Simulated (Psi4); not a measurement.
**wB97X-V/6-31G(d) (spherical functions) run of CHClFNSi (SMILES FC1=N[SiH]1Cl)**

Aim: the vertical singlet–triplet gap of CHClFNSi at wB97X-V/6-31G* (spherical functions), from 2 runs. 

The calculation is run with Psi4 1.11.

1 further run of the same task is left out (it didn't finish).

## (1) The molecule

CHClFNSi: 6 atoms, total charge 0, spin state singlet. As SMILES, `FC1=N[SiH]1Cl`. Geometry: relaxed at PBE0-D4/def2-TZVP.

Bond lengths: F1–C2 1.310 Å, C2–N3 1.270 Å, C2–Si4 1.756 Å, N3–Si4 1.774 Å, Si4–Cl5 2.023 Å, Si4–H6 1.469 Å. Angles: F1–C2–N3 128.1°, F1–C2–Si4 162.2°, N3–C2–Si4 69.7°, C2–N3–Si4 68.1°, C2–Si4–N3 42.2°, C2–Si4–Cl5 123.2°, N3–Si4–Cl5 119.8°, C2–Si4–H6 125.2°, N3–Si4–H6 120.9°, Cl5–Si4–H6 109.4°.

## (2) The energy at wB97X-V/6-31G(d) (spherical functions)

File input.in:

```
memory 2.2 GB

molecule geom {
  0 1
  F      0.158300    -2.281300    -0.638700
  C      0.216600    -1.043700    -0.212100
  N      1.240300    -0.391700     0.161000
  Si    -0.233900     0.593200     0.234800
  Cl    -0.525700     2.070200    -1.116500
  H     -0.813600     0.989400     1.525400
  symmetry c1
}

set basis 6-31G*
set puream true
set e_convergence 1e-09
set d_convergence 1e-08
set scf_type pk
set dft_radial_points 99
set dft_spherical_points 590

e_tot = energy("wb97x-v")
```

On the command line:

```console
psi4 -i input.in -o input.out -n 1
```

input.out:

```text
[...]
  Running in c1 symmetry.
[...]
  Nuclear repulsion =  257.916144657430209
[...]
  Multiplicity = 1
[...]
  Nalpha       = 27
  Nbeta        = 27
[...]
    Number of basis functions: 80
[...]
   @RKS iter   1:  -942.62010085588850   -1.67502e-01   6.90120e-03 ADIIS/DIIS
[...]
   @RKS iter  13:  -942.76271366333833   -3.29692e-12   3.66839e-09 DIIS
[...]
    Orbital Energies [Eh]
    ---------------------
    Doubly Occupied:
       1A   -101.534885     2A    -66.219866     3A    -24.817425
       4A    -14.443976     5A    -10.417963     6A     -9.580798
       7A     -7.334255     8A     -7.327869     9A     -7.327322
      10A     -5.469631    11A     -3.820639    12A     -3.819735
      13A     -3.817569    14A     -1.391320    15A     -1.095086
      16A     -0.988158    17A     -0.738613    18A     -0.688963
      19A     -0.617056    20A     -0.605011    21A     -0.569805
      22A     -0.535236    23A     -0.497672    24A     -0.473093
      25A     -0.448378    26A     -0.442182    27A     -0.365099
[...]
  @RKS Final Energy:  -942.76271366333833
   => Energetics <=
    Nuclear Repulsion Energy =            257.9161446574302090
    One-Electron Energy =               -1814.2726822064423686
    Two-Electron Energy =                 666.9004579633595995
    DFT Exchange-Correlation Energy =     -53.5275481337810248
    Empirical Dispersion Energy =           0.0000000000000000
    VV10 Nonlocal Energy =                  0.2209140560950854
    Total Energy =                       -942.7627136633383316
[...]
 Multipole Moments:
 ------------------------------------------------------------------------------------
     Multipole            Electronic (a.u.)      Nuclear  (a.u.)        Total (a.u.)
 ------------------------------------------------------------------------------------
 L = 1.  Multiply by 2.5417464519 to convert [e a0] to [Debye]
 Dipole X            :         -0.2703356           -0.4624778           -0.7328134
 Dipole Y            :         -1.1896290            1.4357175            0.2460885
 Dipole Z            :         -2.2975219            2.7001277            0.4026058
 Magnitude           :                                                    0.8715884
[...]
```

Run time: 59 s. Hardware: 1 thread of Intel Xeon 6975P-C (Granite Rapids), shared host; peak memory 0.95 GiB.

## (3) The triplet at the same level

File job.in:

```
memory 2.2 GB

molecule molecule1 {
  0 3
  F
  C 1 1.310359
  N 2 1.269752 1 128.06143
  Si 2 1.755594 3 69.71529 1 -178.74288
  Cl 4 2.023039 2 123.20994 3 99.35372
  H 4 1.469243 2 125.1896 3 -99.10552
  symmetry c1
}

set basis 6-31G*
set reference uks
set puream true
set e_convergence 1e-09
set d_convergence 1e-08
set scf_type pk
set dft_radial_points 99
set dft_spherical_points 590
set maxiter 100

result, w = energy("wb97x-v", return_wfn=True)
print_variables()
```

On the command line:

```console
psi4 job.in job.out -n 1
```

job.out:

```text
[...]
  Running in c1 symmetry.
[...]
  Nuclear repulsion =  257.916157043417343
[...]
  Multiplicity = 3
[...]
  Nalpha       = 28
  Nbeta        = 26
[...]
    Number of basis functions: 80
[...]
   @UKS iter   1:  -942.44767796706446    4.92057e-03   6.70031e-03 ADIIS/DIIS
[...]
   @UKS iter  22:  -942.59981088200698   -3.24007e-11   7.99669e-09 DIIS
[...]
   @S^2 Observed:                2.009834881E+00
[...]
    Orbital Energies [Eh]
    ---------------------
    Alpha Occupied:
       1A   -101.540631     2A    -66.241134     3A    -24.796614
       4A    -14.448071     5A    -10.370707     6A     -9.586534
       7A     -7.339764     8A     -7.334200     9A     -7.332851
      10A     -5.487812    11A     -3.840933    12A     -3.837981
      13A     -3.834639    14A     -1.371204    15A     -1.101025
      16A     -0.994150    17A     -0.728205    18A     -0.701518
      19A     -0.611596    20A     -0.606619    21A     -0.582966
      22A     -0.540435    23A     -0.501385    24A     -0.481953
      25A     -0.464230    26A     -0.453527    27A     -0.397757
      28A     -0.202408
    Alpha Virtual:
[...]
  @UKS Final Energy:  -942.59981088200698
   => Energetics <=
    Nuclear Repulsion Energy =            257.9161570434173427
    One-Electron Energy =               -1814.1905991562557574
    Two-Electron Energy =                 667.0027952578707300
    DFT Exchange-Correlation Energy =     -53.5490501115249131
    Empirical Dispersion Energy =           0.0000000000000000
    VV10 Nonlocal Energy =                  0.2208860844856563
    Total Energy =                       -942.5998108820069774
[...]
 Multipole Moments:
 ------------------------------------------------------------------------------------
     Multipole            Electronic (a.u.)      Nuclear  (a.u.)        Total (a.u.)
 ------------------------------------------------------------------------------------
 L = 1.  Multiply by 2.5417464519 to convert [e a0] to [Debye]
 Dipole X            :          1.7895741           -2.1430174           -0.3534433
 Dipole Y            :          0.3932513            0.2635136            0.6567649
 Dipole Z            :         -1.6176615            2.2144746            0.5968131
 Magnitude           :                                                    0.9552215
[...]
```

It took 90 s on 1 thread of Intel Xeon 6975P-C (Granite Rapids), shared host; peak memory 0.96 GiB.

## (4) Results

Level: wB97X-V/6-31G* (spherical functions).

| quantity | value |
| --- | --- |
| singlet: total energy | -942.76271 Eh |
| singlet: dipole moment | 2.22 D |
| singlet: HOMO energy | -9.93 eV |
| singlet: LUMO energy | 1.49 eV |
| singlet: HOMO–LUMO gap | 11.42 eV |
| triplet: total energy | -942.59981 Eh |
| triplet: dipole moment | 2.43 D |
| triplet: HOMO energy (highest over α and β) | -5.51 eV |
| triplet: LUMO energy (lowest over α and β) | -2.45 eV |
| triplet: ⟨S²⟩ | 2.010 |
| vertical energy of the triplet above the singlet | 4.433 eV |

At this shape the triplet lies 4.43 eV (428 kJ/mol) above the singlet.
